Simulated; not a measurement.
**Cs2P3: a trial structure relaxed**

Where does Cs2P3 go from the start given, Ni3S2 type (R32, No. 155)?

Method: DFT PBE, scalar-relativistic, plane waves, PAW.

1 further run of the same task is left out (it didn't finish).

### 1 The starting structure

Symmetry: R32, No. 155, trigonal system. Conventional cell: a = 7.818 Å, b = 7.818 Å, c = 9.711 Å, α = 90.00°, β = 90.00°, γ = 120.00°. Cs (site symmetry 3) is surrounded by 6 P at 3.07 to 3.13 Å. Around P (site symmetry 2) lie 4 Cs at 3.07 to 3.13 Å.

Coordinates:

```cif
data_structure
_symmetry_space_group_name_H-M 'R32:H'
_symmetry_Int_Tables_number 155
_cell_length_a 7.8176
_cell_length_b 7.8176
_cell_length_c 9.7105
_cell_angle_alpha 90.000
_cell_angle_beta 90.000
_cell_angle_gamma 120.000
_cell_volume 513.95
loop_
_atom_site_label
_atom_site_type_symbol
_atom_site_symmetry_multiplicity
_atom_site_Wyckoff_symbol
_atom_site_fract_x
_atom_site_fract_y
_atom_site_fract_z
_atom_site_occupancy
Cs1 Cs 6 c 0.33333 0.66667 0.91877 1
P1 P 9 e 0.33333 0.41157 0.16667 1
```

This is candidate A: Ni3S2 type (R32, No. 155).

### 2 Quick check of gap, pressure and forces (candidate A)

Contents of input.yaml:

```yaml
crystal:
  lattice:
    - [3.9088144043, 2.2567550486, 3.2368451042]
    - [-3.9088144043, 2.2567550486, 3.2368451042]
    - [0.0, -4.513510097, 3.2368451042]
  atoms:
    - { symbol: Cs, position: [0.2521, 0.2521, 0.2521] }
    - { symbol: Cs, position: [0.7479, 0.7479, 0.7479] }
    - { symbol: P, position: [0.5, 0.2449, 0.7551] }
    - { symbol: P, position: [0.7551, 0.5, 0.2449] }
    - { symbol: P, position: [0.2449, 0.7551, 0.5] }
basis:
  ecutwfc: 420
kpoints:
  mp_grid: { grid: [3, 3, 3] }
hamiltonian:
  xc: pbe
scf:
  occupations: { method: gaussian, width: 0.1 }
  lower_state_search: "off"
output:
  forces: true
  stress: true
  eigenvalues: true
```

Command:

```bash
$ dft run input.yaml --threads 1 --pin off --max-ram 2560MiB --backend cpu --events-out ev --progress --plain --runs-dir out
```

The program printed, shortened:

```text
Warning: RAYON_NUM_THREADS=1 ignored (pool sized by the plan → 1); use --threads N
[...]
Pseudopotentials: kind: paw
Pseudopotential: Cs, paw, valence charge 9, recommended cutoff 420 eV (normal), Cs.paw
Pseudopotential: P, paw, valence charge 5, recommended cutoff 420 eV (normal), P.paw
Functional definition: PBE
[...]
Crystal: 5 atoms, lattice volume = 171.318 Å³
Basis set: ecut = 420 eV, 3341 PW (Γ), exchange–correlation on 80×80×80 points (8 copies of the dense FFT grid, shifted against one another)
Bands: 22, of which v1, the nominal top of the filled ones, is band 17 counted from 1 (16 counted from 0)
Symmetry: 6 space group operations
Space group: R32 (ITA 155), of the structure as read, at distance tolerance 5.6e-5 Å
k-points: 6 of 27 (time reversal used)
[...]
SCF iter   1: F=—  HF=-13602.881617 eV  |F-HF|=—  |Δ(HF+E_count)|=         —  Δρ=3.60e-3  dr2=2.31e-2  ethr=1.77e-3  ⟨swp⟩=9.5  Hψ=858  notcnv=0
[...]
SCF iter   7: F=-13602.875447 eV  HF=-13602.875447 eV  |F-HF|=3.06e-9  |Δ(HF+E_count)|=   1.19e-7  Δρ=4.52e-6  dr2=3.50e-8  ethr=3.03e-10  ⟨swp⟩=6.5  Hψ=777  notcnv=0
[...]
SCF converged after 7 iterations
Free energy (F): -13602.875447 eV
[...]
E sigma→0 (E₀):  -13602.857348 eV
Entropy (-TS):   -0.036198 eV (-7.240 meV/atom)
Fermi energy:    4.736058 eV
[...]
--- Forces (eV/Å), atoms counted from 1 ---
  atom   1  Cs     0.00000000    -0.00000000    -1.13717221
  atom   2  Cs    -0.00000000     0.00000000     1.13717221
  atom   3  P     -0.49150472     0.85131115    -0.00000000
  atom   4  P     -0.49150472    -0.85131115     0.00000000
  atom   5  P      0.98300944     0.00000000    -0.00000000
[...]
--- Stress (GPa, compression-positive) ---
        3.650000      -0.000000       0.000000
       -0.000000       3.650000      -0.000000
        0.000000      -0.000000       2.509893
  P = ⅓ Tr σ = 3.2700 GPa (32.700 kbar)
--- Band table (eV; the first three rows and the last of 6) ---
  k-point 0: bands = ["-16.3016", "-16.2076", "-5.1921", "-4.7078", "-4.7078", "-3.3211", "-3.2577", "-3.2577", "-3.2253", "-2.8515", "-2.8515", "3.3445", "3.3733", "3.3733", "3.7731", "3.7731", "4.8817", "4.8817", "4.9117", "5.9363", "8.4998", "9.3007"]
[...]
```

Run time: 3.2 s. Hardware: 1 thread of Arm Neoverse V1, shared host; peak memory 0.33 GiB.

The probe gives pressure 3.3 GPa, largest force 1.14 eV/Å, gap on this mesh none (metal). With stress or forces this large, a rough relaxation on a coarse mesh goes ahead of the careful one.

### 3 Coarse relaxation (candidate A)

Changes to input.yaml since step 2:

```diff
@@ -24 +24,6 @@
   eigenvalues: true
+relax:
+  adjacent_minimum: "off"
+  f_tol: 0.04
+  max_steps: 70
+  cell: { stress_tol: 0.4 }
```

Command:

```bash
$ dft run input.yaml --threads 1 --pin off --max-ram 2560MiB --backend cpu --events-out ev --progress --plain --runs-dir out
```

The program printed:

```text
Warning: RAYON_NUM_THREADS=1 ignored (pool sized by the plan → 1); use --threads N
Engine: dft, aarch64-unknown-linux-gnu
[... 4 set-up lines as earlier in the session ...]
  parameter kappa = 0.804
  parameter beta = 0.06672455060314922
  exchange = pbe_x(kappa = kappa, mu = beta*pi^2/3)
  correlation = pbe_c(beta = beta)
Crystal: 5 atoms, lattice volume = 171.318 Å³
Basis set: ecut = 420 eV, 3341 PW (Γ), exchange–correlation on 80×80×80 points (8 copies of the dense FFT grid, shifted against one another)
Bands: 22, of which v1, the nominal top of the filled ones, is band 17 counted from 1 (16 counted from 0)
[... 2 set-up lines as earlier in the session ...]
k-points: 6 of 27 (time reversal used)
Non-local potential: Cs, projectors of the file, l = 0: 3, l = 1: 2, l = 2: 2, l = 3: 2
Non-local potential: P, projectors of the file, l = 0: 2, l = 1: 2, l = 2: 2
PAW form: soft (Blöchl's): semilocal exchange-correlation on the pseudo side does not see the compensation charge
PAW one-centre angular grid: Cs, 194 points (default); XC on 64 Gauss nodes
PAW one-centre angular grid: P, 110 points (default); XC on 64 Gauss nodes
Initial density: superposition of atomic densities (neutral atoms: chi_scale 0, normalization atom), corrected by the library's trained network
Initial wavefunctions: pseudopotential atomic-orbital guess
Functional: x = pbe(κ = 0.804, μ = 0.2195149727645171), c = pbe(β = 0.06672455060314922)
SCF iter   1: F=—  HF=-13602.881616 eV  |F-HF|=—  |Δ(HF+E_count)|=         —  Δρ=3.60e-3  dr2=2.31e-2  ethr=1.77e-3  ⟨swp⟩=9.5  Hψ=858  notcnv=0
preconditioner: auto → LDOS  [metal: Δε(μ)=0.068 eV  Ē_g=7.458 eV  σ=0.100 eV  W_gap=0.36  n_scr=26 (ndim 8)  ℏωp=15.3 eV  f_vac=0.035  D(μ)=6.79/eV (n_scr^D=56)  β→1.0]
SCF iter   2: F=—  HF=-13602.875518 eV  |F-HF|=—  |Δ(HF+E_count)|=   6.10e-3  Δρ=1.40e-3  dr2=2.69e-3  ethr=6.99e-5  ⟨swp⟩=2.2  Hψ=280  notcnv=0
SCF iter   3: F=—  HF=-13602.875510 eV  |F-HF|=—  |Δ(HF+E_count)|=   8.32e-6  Δρ=2.97e-4  dr2=3.54e-4  ethr=8.14e-6  ⟨swp⟩=2.8  Hψ=238  notcnv=0
SCF iter   4: F=—  HF=-13602.875469 eV  |F-HF|=—  |Δ(HF+E_count)|=   4.10e-5  Δρ=1.34e-4  dr2=6.09e-5  ethr=1.07e-6  ⟨swp⟩=3.0  Hψ=247  notcnv=0
SCF iter   5: F=—  HF=-13602.875446 eV  |F-HF|=—  |Δ(HF+E_count)|=   2.24e-5  Δρ=4.57e-5  dr2=4.94e-6  ethr=1.84e-7  ⟨swp⟩=2.7  Hψ=222  notcnv=0
SCF iter   6: F=—  HF=-13602.875447 eV  |F-HF|=—  |Δ(HF+E_count)|=   1.15e-6  Δρ=1.89e-5  dr2=9.12e-7  ethr=1.50e-8  ⟨swp⟩=2.3  Hψ=231  notcnv=0
SCF iter   7: F=-13602.875447 eV  HF=-13602.875447 eV  |F-HF|=3.10e-9  |Δ(HF+E_count)|=   1.19e-7  Δρ=4.52e-6  dr2=3.50e-8  ethr=3.03e-10  ⟨swp⟩=6.3  Hψ=763  notcnv=0
SCF 1 converged in 7 iterations: F = -13602.875447 eV  dr2 = 3.50e-8
relax step   1: F+E_penalty+E_count = -13602.87544736 eV  Δ(F+E_penalty+E_count) = +0.000e0 eV  max|allowed force component| = 1.137e0 eV/Å  Δτ_max = 0.0000 Å  P = +3.270 GPa  Ω = 171.318 Å³  (7 SCF iters, dr2 threshold 1.00e-7 eV, accepted)
Crystal: 5 atoms, lattice volume = 178.561 Å³
Basis set: ecut = 420 eV, 3431 PW (Γ), exchange–correlation on 80×80×80 points (8 copies of the dense FFT grid, shifted against one another)
Initial density: handed on by an earlier stage of this run
Initial wavefunctions: those handed on with the density
iter 1 solved again at ethr=6.17e-4 eV; its pass at ethr=3.10e-3 eV (dr2=2.04e-1 eV) is discarded
SCF iter   1: F=—  HF=-13604.004330 eV  |F-HF|=—  |Δ(HF+E_count)|=         —  Δρ=7.99e-3  dr2=1.99e-1  ethr=6.17e-4  ⟨swp⟩=1.5  Hψ=886  notcnv=0
preconditioner: auto → LDOS  [insulator: Δε(μ)=0.221 eV  Ē_g=7.499 eV  σ=0.100 eV  W_gap=0.52  n_scr=26 (ndim 8)  ℏωp=15.0 eV  f_vac=0.031  D(μ)=7.93/eV (n_scr^D=80)  ε∞_Penn≈5.0  β→1.0]
SCF iter   2: F=—  HF=-13603.975601 eV  |F-HF|=—  |Δ(HF+E_count)|=   2.87e-2  Δρ=5.48e-3  dr2=9.71e-2  ethr=6.05e-4  ⟨swp⟩=3.2  Hψ=286  notcnv=0
SCF iter   3: F=—  HF=-13603.953596 eV  |F-HF|=—  |Δ(HF+E_count)|=   2.20e-2  Δρ=6.98e-4  dr2=2.35e-3  ethr=2.94e-4  ⟨swp⟩=2.2  Hψ=240  notcnv=0
SCF iter   4: F=—  HF=-13603.953255 eV  |F-HF|=—  |Δ(HF+E_count)|=   3.41e-4  Δρ=2.52e-4  dr2=2.82e-4  ethr=7.11e-6  ⟨swp⟩=2.3  Hψ=248  notcnv=0
SCF iter   5: F=—  HF=-13603.953239 eV  |F-HF|=—  |Δ(HF+E_count)|=   1.69e-5  Δρ=8.12e-5  dr2=2.36e-5  ethr=8.54e-7  ⟨swp⟩=2.8  Hψ=236  notcnv=0
SCF iter   6: F=—  HF=-13603.953237 eV  |F-HF|=—  |Δ(HF+E_count)|=   1.53e-6  Δρ=3.01e-5  dr2=2.41e-6  ethr=7.16e-8  ⟨swp⟩=2.8  Hψ=233  notcnv=0
SCF iter   7: F=-13603.953237 eV  HF=-13603.953237 eV  |F-HF|=3.41e-9  |Δ(HF+E_count)|=   1.10e-7  Δρ=7.65e-6  dr2=1.81e-7  ethr=1.52e-9  ⟨swp⟩=9.8  Hψ=771  notcnv=0
SCF 2 converged in 7 iterations: F = -13603.953237 eV  dr2 = 1.81e-7
relax step   2: F+E_penalty+E_count = -13603.95323714 eV  Δ(F+E_penalty+E_count) = -1.078e0 eV  max|allowed force component| = 1.590e0 eV/Å  Δτ_max = 0.1950 Å  P = +1.187 GPa  Ω = 178.561 Å³  energy of the carried Pulay correction = -2.494e-4 eV  (7 SCF iters, dr2 threshold 5.00e-7 eV, accepted)
Crystal: 5 atoms, lattice volume = 180.951 Å³
Basis set: ecut = 420 eV, 3575 PW (Γ), exchange–correlation on 80×80×80 points (8 copies of the dense FFT grid, shifted against one another)
iter 1 solved again at ethr=6.97e-4 eV; its pass at ethr=3.10e-3 eV (dr2=2.30e-1 eV) is discarded
SCF iter   1: F=—  HF=-13605.766320 eV  |F-HF|=—  |Δ(HF+E_count)|=         —  Δρ=1.14e-2  dr2=2.28e-1  ethr=6.97e-4  ⟨swp⟩=1.8  Hψ=855  notcnv=0
preconditioner: auto → LDOS  [metal: Δε(μ)=0.058 eV  Ē_g=7.815 eV  σ=0.100 eV  W_gap=0.32  n_scr=26 (ndim 8)  ℏωp=14.9 eV  f_vac=0.024  D(μ)=5.00/eV (n_scr^D=32)  β→1.0]
SCF iter   2: F=—  HF=-13605.736282 eV  |F-HF|=—  |Δ(HF+E_count)|=   3.00e-2  Δρ=4.68e-3  dr2=1.09e-1  ethr=6.91e-4  ⟨swp⟩=3.0  Hψ=273  notcnv=0
SCF iter   3: F=—  HF=-13605.709520 eV  |F-HF|=—  |Δ(HF+E_count)|=   2.68e-2  Δρ=1.56e-3  dr2=6.76e-3  ethr=3.31e-4  ⟨swp⟩=2.8  Hψ=283  notcnv=0  defer=1
SCF iter   4: F=—  HF=-13605.708818 eV  |F-HF|=—  |Δ(HF+E_count)|=   7.03e-4  Δρ=4.76e-4  dr2=8.30e-4  ethr=2.05e-5  ⟨swp⟩=3.0  Hψ=263  notcnv=0  defer=1
SCF iter   5: F=—  HF=-13605.708869 eV  |F-HF|=—  |Δ(HF+E_count)|=   5.09e-5  Δρ=1.67e-4  dr2=1.05e-4  ethr=2.51e-6  ⟨swp⟩=2.0  Hψ=163  notcnv=0  defer=1
SCF iter   6: F=—  HF=-13605.708855 eV  |F-HF|=—  |Δ(HF+E_count)|=   1.41e-5  Δρ=3.70e-5  dr2=4.99e-6  ethr=3.18e-7  ⟨swp⟩=2.2  Hψ=209  notcnv=0  defer=1
SCF iter   7: F=-13605.708853 eV  HF=-13605.708853 eV  |F-HF|=1.28e-7  |Δ(HF+E_count)|=   1.42e-6  Δρ=1.04e-5  dr2=2.35e-7  ethr=1.52e-9  ⟨swp⟩=8.3  Hψ=877  notcnv=0
SCF 3 converged in 7 iterations: F = -13605.708853 eV  dr2 = 2.35e-7
relax step   3: F+E_penalty+E_count = -13605.70885337 eV  Δ(F+E_penalty+E_count) = -1.756e0 eV  max|allowed force component| = 3.023e0 eV/Å  Δτ_max = 0.1927 Å  P = -0.736 GPa  Ω = 180.951 Å³  energy of the carried Pulay correction = -3.295e-4 eV  (7 SCF iters, dr2 threshold 5.00e-7 eV, accepted)
[... from here on, the SCF cycles and remarks between the steps are left out ...]
relax step   4: F+E_penalty+E_count = -13608.01629307 eV  Δ(F+E_penalty+E_count) = -2.307e0 eV  max|allowed force component| = 3.315e0 eV/Å  Δτ_max = 0.1950 Å  P = -1.148 GPa  Ω = 180.973 Å³  energy of the carried Pulay correction = -3.302e-4 eV  (7 SCF iters, dr2 threshold 5.00e-7 eV, accepted)
relax step   5: F+E_penalty+E_count = -13609.55810756 eV  Δ(F+E_penalty+E_count) = -1.542e0 eV  max|allowed force component| = 6.067e-1 eV/Å  Δτ_max = 0.1962 Å  P = +1.873 GPa  Ω = 179.815 Å³  energy of the carried Pulay correction = -2.916e-4 eV  (7 SCF iters, dr2 threshold 5.00e-7 eV, accepted)
relax step   6: F+E_penalty+E_count = -13609.74662225 eV  Δ(F+E_penalty+E_count) = -1.885e-1 eV  max|allowed force component| = 3.483e-1 eV/Å  Δτ_max = 0.0612 Å  P = +0.817 GPa  Ω = 190.925 Å³  energy of the carried Pulay correction = -6.523e-4 eV  (7 SCF iters, dr2 threshold 5.00e-7 eV, accepted)
relax step   7: F+E_penalty+E_count = -13609.78416550 eV  Δ(F+E_penalty+E_count) = -3.754e-2 eV  max|allowed force component| = 4.019e-1 eV/Å  Δτ_max = 0.0489 Å  P = -0.275 GPa  Ω = 198.387 Å³  energy of the carried Pulay correction = -8.824e-4 eV  (6 SCF iters, dr2 threshold 5.00e-7 eV, accepted)
relax step   8: F+E_penalty+E_count = -13609.82385354 eV  Δ(F+E_penalty+E_count) = -3.969e-2 eV  max|allowed force component| = 3.949e-2 eV/Å  Δτ_max = 0.1159 Å  P = -0.019 GPa  Ω = 206.220 Å³  energy of the carried Pulay correction = -1.114e-3 eV  (7 SCF iters, dr2 threshold 5.00e-7 eV, accepted)
relax step   9: F+E_penalty+E_count = -13609.83088786 eV  Δ(F+E_penalty+E_count) = -7.034e-3 eV  max|allowed force component| = 4.548e-2 eV/Å  Δτ_max = 0.0665 Å  P = -0.004 GPa  Ω = 209.542 Å³  energy of the carried Pulay correction = -1.210e-3 eV  (8 SCF iters, accepted)
relax step  10: F+E_penalty+E_count = -13609.83189965 eV  Δ(F+E_penalty+E_count) = -1.012e-3 eV  max|allowed force component| = 6.976e-3 eV/Å  Δτ_max = 0.0248 Å  P = -0.014 GPa  Ω = 210.296 Å³  energy of the carried Pulay correction = -1.231e-3 eV  (6 SCF iters, dr2 threshold 1.29e-7 eV, accepted)
relax step  11: F+E_penalty+E_count = -13609.86373071 eV  Δ(F+E_penalty+E_count) = -3.183e-2 eV  max|allowed force component| = 6.939e-3 eV/Å  Δτ_max = 0.0000 Å  P = +0.169 GPa  Ω = 210.296 Å³  stress off target by 4.49e-1 GPa  SCF on the basis re-selected at this cell (its energy is not comparable with the rows above)  (6 SCF iters)
relax step  12: F+E_penalty+E_count = -13609.88101566 eV  Δ(F+E_penalty+E_count) = -1.728e-2 eV  max|allowed force component| = 4.526e-3 eV/Å  Δτ_max = 0.0925 Å  P = +0.104 GPa  Ω = 216.998 Å³  energy of the carried Pulay correction = -2.734e-4 eV  (7 SCF iters, dr2 threshold 5.00e-7 eV, accepted)
relax step  13: F+E_penalty+E_count = -13609.88924180 eV  Δ(F+E_penalty+E_count) = -8.226e-3 eV  max|allowed force component| = 1.250e-2 eV/Å  Δτ_max = 0.0854 Å  P = +0.038 GPa  Ω = 223.720 Å³  energy of the carried Pulay correction = -6.879e-4 eV  (8 SCF iters, accepted)
relax step  14: F+E_penalty+E_count = -13609.89062657 eV  Δ(F+E_penalty+E_count) = -1.385e-3 eV  max|allowed force component| = 8.292e-3 eV/Å  Δτ_max = 0.0465 Å  P = -0.008 GPa  Ω = 227.226 Å³  energy of the carried Pulay correction = -9.644e-4 eV  (8 SCF iters, accepted)
iter 1 solved again at ethr=2.60e-7 eV; its pass at ethr=3.10e-3 eV (dr2=8.60e-5 eV) is discarded
SCF iter   1: F=—  HF=-13609.894249 eV  |F-HF|=—  |Δ(HF+E_count)|=         —  Δρ=9.90e-5  dr2=2.43e-6  ethr=2.60e-7  ⟨swp⟩=4.7  Hψ=1361  notcnv=0
preconditioner: auto → LDOS  [metal: Δε(μ)=0.081 eV  Ē_g=9.119 eV  σ=0.100 eV  W_gap=0.38  n_scr=26 (ndim 8)  ℏωp=13.3 eV  f_vac=0.154  D(μ)=7.85/eV (n_scr^D=50)  β→1.0]
SCF iter   2: F=—  HF=-13609.894239 eV  |F-HF|=—  |Δ(HF+E_count)|=   1.04e-5  Δρ=5.33e-6  dr2=4.15e-8  ethr=7.35e-9  ⟨swp⟩=2.0  Hψ=222  notcnv=0
SCF iter   3: F=—  HF=-13609.894239 eV  |F-HF|=—  |Δ(HF+E_count)|=   1.07e-7  Δρ=2.56e-6  dr2=4.06e-8  ethr=9.70e-12  ⟨swp⟩=12.3  Hψ=750  notcnv=0
SCF iter   4: F=-13609.894239 eV  HF=-13609.894239 eV  |F-HF|=3.71e-10  |Δ(HF+E_count)|=   1.13e-8  Δρ=6.84e-7  dr2=1.57e-9  ethr=9.70e-12  ⟨swp⟩=4.0  Hψ=619  notcnv=0
SCF 15 converged in 4 iterations: F = -13609.894239 eV  dr2 = 1.57e-9
relax step  15: F+E_penalty+E_count = -13609.89423902 eV  Δ(F+E_penalty+E_count) = -3.612e-3 eV  max|allowed force component| = 8.104e-3 eV/Å  Δτ_max = 0.0000 Å  P = +0.012 GPa  Ω = 227.226 Å³  stress off target by 7.87e-2 GPa  SCF on the basis re-selected at this cell (its energy is not comparable with the rows above)  (4 SCF iters)
basis re-selected at this cell: Δ(F+E_penalty+E_count) = -3.612e-3 eV, ΔP = +0.020 GPa vs the last step (what re-selecting the basis moved, of the pressure what is left beyond the Pulay correction that the steps carried, after the strain that the cell walked since its last selection, with what the two solves' SCF thresholds leave and, on support functions, any second-order correction that the steps lacked; it is no measure of the basis error at this ecutwfc). This SCF's stress stands 7.87e-2 GPa from its target on what of the cell is left free (relax.cell.stress_tol is 4.00e-1 GPa) and its largest allowed force component is 8.10e-3 eV/Å (relax.f_tol is 4.00e-2 eV/Å): within both
SCF converged after 4 iterations
Free energy (F): -13609.894239 eV
Harris-Foulkes:  -13609.894239 eV  (|F-HF|=3.71e-10)
Internal energy: -13609.854975 eV  (E = F + TS)
E sigma→0 (E₀):  -13609.874607 eV
Entropy (-TS):   -0.039265 eV (-7.853 meV/atom)
Fermi energy:    3.510007 eV
--- Per-component energies (eV) ---
  E_band       = -167.835985
  E_kinetic    = 493.853105
  E_local      = -1092.752092  (includes V_loc(G=0)·N_el)
  E_nonlocal   = 161.838433
  E_hartree    = 383.276112
  E_xc         = -531.916526
  E_vxc        = -433.447705  (∫ρ·V_xc dr)
  E_paw        = -11841.302816  (= ΣΔE_a)
  E_vpaw       = -63.879548  (= ΣTr[D̂ρ^β])
  E_aug_tail   = 0.000007  (compensation charges beyond the density's cutoff)
  E_ewald      = -1182.851196
  E_smearing   = -0.039265  (= −TS)
  E_closure    = -0.000000  (closes the sum)
  Σ components = -13609.894239   (vs F -13609.894239, Δ=0.00e0)
--- Forces (eV/Å), atoms counted from 1 ---
  atom   1  Cs     0.00000000    -0.00000000    -0.00662332
  atom   2  Cs    -0.00000000     0.00000000     0.00662332
  atom   3  P      0.00405208    -0.00701841     0.00000000
  atom   4  P      0.00405208     0.00701841    -0.00000000
  atom   5  P     -0.00810417    -0.00000000    -0.00000000
  max |Σ_I F_I| component: 2.60e-17 eV/Å
--- Stress (GPa, compression-positive) ---
       -0.020967       0.000000      -0.000000
        0.000000      -0.020967       0.000000
       -0.000000       0.000000       0.078654
  P = ⅓ Tr σ = 0.0122 GPa (0.122 kbar)
--- Band table (eV; the first three rows and the last of 6) ---
  k-point 0: bands = ["-18.7115", "-18.6851", "-10.1025", "-5.7588", "-5.7588", "-5.5909", "-5.5389", "-5.5335", "-5.5335", "-4.6950", "-4.6950", "-0.5070", "0.2456", "0.9838", "0.9838", "3.1838", "3.1838", "5.7581", "5.8471", "5.8471", "5.8477", "7.4970"]
  k-point 1: bands = ["-18.7043", "-18.6912", "-10.1164", "-5.8276", "-5.7150", "-5.6407", "-5.5767", "-5.5682", "-5.4759", "-4.6873", "-4.5878", "-0.2958", "0.2432", "0.8708", "0.8988", "3.0932", "3.4295", "5.0634", "5.8163", "6.2911", "6.8425", "7.0160"]
  k-point 2: bands = ["-18.7034", "-18.6910", "-10.1242", "-6.0084", "-5.7112", "-5.6399", "-5.5513", "-5.5056", "-5.4611", "-4.7448", "-4.4224", "-0.2596", "0.2466", "0.7847", "0.9746", "3.0799", "3.5883", "5.3971", "5.6934", "6.0937", "6.6791", "6.9236"]
  k-point 5: bands = ["-18.6980", "-18.6952", "-10.1317", "-5.9527", "-5.8805", "-5.6623", "-5.5585", "-5.5346", "-5.4576", "-4.5426", "-4.4263", "-0.1597", "0.1844", "0.8608", "0.9158", "3.3209", "3.4998", "5.3846", "5.7972", "6.3436", "6.4643", "6.7034"]
--- Relaxed structure (13 steps of the walk, 13 accepted, 2 SCFs on fresh bases) ---
  F+E_penalty+E_count = -13609.89423902 eV   max|allowed force component| = 8.104e-3 eV/Å   (the final SCF, on the basis selected at the relaxed cell)
  cell:  # Å, volume = 227.2261 Å³
    - [3.888788892268383, 2.245193313817446, 4.337493372750033]
    - [-3.888788892268383, 2.245193313817446, 4.337493372750034]
    - [-3.063775327006865e-17, -4.490386627500888, 4.337493372819398]
  atoms:
    - { symbol: Cs, position: [0.24275927894938212, 0.24275927894938212, 0.24275927894938215] }
    - { symbol: Cs, position: [0.7572407210506181, 0.7572407210506181, 0.7572407210506182] }
    - { symbol: P, position: [0.4999999999999999, 0.33716212408103136, 0.6628378759189686] }
    - { symbol: P, position: [0.6628378759189688, 0.5000000000000002, 0.33716212408103163] }
    - { symbol: P, position: [0.33716212408103136, 0.6628378759189686, 0.5] }
```

It took 57 s on 1 thread of Arm Neoverse V1, shared host; peak memory 0.38 GiB.

The steps of the relaxation:

| step | E - E(step 1) (eV/cell) | largest force component (eV/Å) | pressure (GPa) | volume (Å³) |
| --- | --- | --- | --- | --- |
| 1 | 0.0000 | 1.1372 | 3.27 | 171.32 |
| 2 | -1.0778 | 1.5896 | 1.19 | 178.56 |
| 3 | -2.8334 | 3.0226 | -0.74 | 180.95 |
| 4 | -5.1408 | 3.3151 | -1.15 | 180.97 |
| 5 | -6.6827 | 0.6067 | 1.87 | 179.82 |
| 6 | -6.8712 | 0.3483 | 0.82 | 190.93 |
| 7 | -6.9087 | 0.4019 | -0.27 | 198.39 |
| 8 | -6.9484 | 0.0395 | -0.02 | 206.22 |
| 9 | -6.9554 | 0.0455 | 0.00 | 209.54 |
| 10 | -6.9565 | 0.0070 | -0.01 | 210.30 |
| 11 | -6.9883 | 0.0069 | 0.17 | 210.30 |
| 12 | -7.0056 | 0.0045 | 0.10 | 217.00 |
| 13 | -7.0138 | 0.0125 | 0.04 | 223.72 |
| 14 | -7.0152 | 0.0083 | -0.01 | 227.23 |
| 15 | -7.0188 | 0.0081 | 0.01 | 227.23 |

Step 1 is the start. Steps 11, 15 each repeat the geometry before them on a plane-wave basis chosen anew, so the energy can jump there without any move.

Lengths and angles in the start's conventional setting:

|  | before | after | change |
| --- | --- | --- | --- |
| a (Å) | 7.818 | 7.778 | -0.5 % |
| b (Å) | 7.818 | 7.778 | -0.5 % |
| c (Å) | 9.711 | 13.012 | +34.0 % |
| volume (Å³/atom) | 34.26 | 45.45 | +32.6 % |
| shortest distance (Å) | 3.074 | 2.194 | -28.6 % |
| space group (0.01 Å) | R32 | R32 | same |

Forces and stress were held to the start's 6 operations: a distortion of lower symmetry was not tested.

(Continued in part 2 of 2.)
